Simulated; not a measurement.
# Al5P4: the cost of one run

Computed with an electronic-structure code (DFT PBE+D3(BJ), scalar-relativistic, plane waves, PAW, unless a step's input says otherwise).

4 further runs of the same task are left out: 2 that didn't finish, 2 set aside as unsound or not needed.

### 1 Starting point

The structure is trigonal, space group P3m1 (No. 156). Conventional cell: a = 3.869 Å, b = 3.869 Å, c = 28.000 Å, α = 90.00°, β = 90.00°, γ = 120.00°. Al (site symmetry 3m) has 3 P at 2.28 Å in its first shell of neighbours. P (site symmetry 3m) is surrounded by 3 Al at 2.28 Å.

Coordinates:

```
CELL_PARAMETERS angstrom
3.86929 0.00000 0.00000
-1.93464 3.35090 0.00000
0.00000 0.00000 28.00000
ATOMIC_POSITIONS crystal
Al 0.33333 0.66667 0.50814
P 0.66667 0.33333 0.49186
```

### 5 The grid

Atoms count from 1 in the order of the input.

Al is moved over the surface cell; relaxed at each place: the height of the adsorbate's atoms; substrate rigid; the origin of the map has the adsorbate above Al1.

The axes are (1) position of Al9 along the first surface vector, from above Al1: 6 values from 0.000 to 0.833, periodic; (2) position of Al9 along the second surface vector, from above Al1: 6 values from 0.000 to 0.833, periodic.

Relaxed at each point: the height of the adsorbate's atoms; substrate rigid. Points are written as (first, second).

The two vectors of the plane (Å): (3.926, 0.000, 0.000); (-1.963, 3.400, 0.000).

(The set-up runs are not shown.)

### 6 Point (0/6, 0/6) of the map's two axes

The input, input.yaml:

```yaml
crystal:
  lattice:
    - [7.8526112915, -1.0e-10, 0.0]
    - [-3.9263056457, 6.8005608646, 0.0]
    - [0.0, 0.0, 15.5087508995]
  atoms:
    - { symbol: Al, position: [0.1666666667, 0.3333333333, 0.2584831574] }
    - { symbol: Al, position: [0.1666666667, 0.8333333333, 0.2584831574] }
    - { symbol: Al, position: [0.6666666667, 0.3333333333, 0.2584831574] }
    - { symbol: Al, position: [0.6666666667, 0.8333333333, 0.2584831574] }
    - { symbol: P, position: [0.3333333333, 0.1666666667, 0.2579189018] }
    - { symbol: P, position: [0.3333333333, 0.6666666667, 0.2579189018] }
    - { symbol: P, position: [0.8333333333, 0.1666666667, 0.2579189018] }
    - { symbol: P, position: [0.8333333333, 0.6666666667, 0.2579189018] }
    - { symbol: Al, position: [0.1666666667, 0.3333333333, 0.414524093], spin: 1.0 }
basis:
  ecutwfc: 420
kpoints:
  mp_grid: { grid: [6, 6, 1] }
hamiltonian:
  xc: pbe
  pseudopotentials: { kind: paw, paw: { folder: soft_1 } }
  dispersion: d3bj
scf:
  occupations: { method: gaussian, width: 0.05 }
output:
  forces: true
  eigenvalues: true
  populations: true
magnetization:
  spin_polarized: true
relax:
  adjacent_minimum: "off"
  f_tol: 0.025
  max_steps: 16
  constraints: [{ sites: [0, 1, 2, 3, 4, 5, 6, 7] }, { sites: [8], fix: xy }]
efield:
  axis: 3
  dipole_correction: true
  ramp_width: 0.04
```

Launch:

```
> dft run input.yaml --threads 1 --pin off --max-ram 3072MiB --backend cpu --events-out ev --progress --plain --runs-dir out
```

Q: Estimate wall time and peak memory on 1 thread of Arm Neoverse V2, shared host.

About 2.3 min, with a peak of 0.91 GiB.
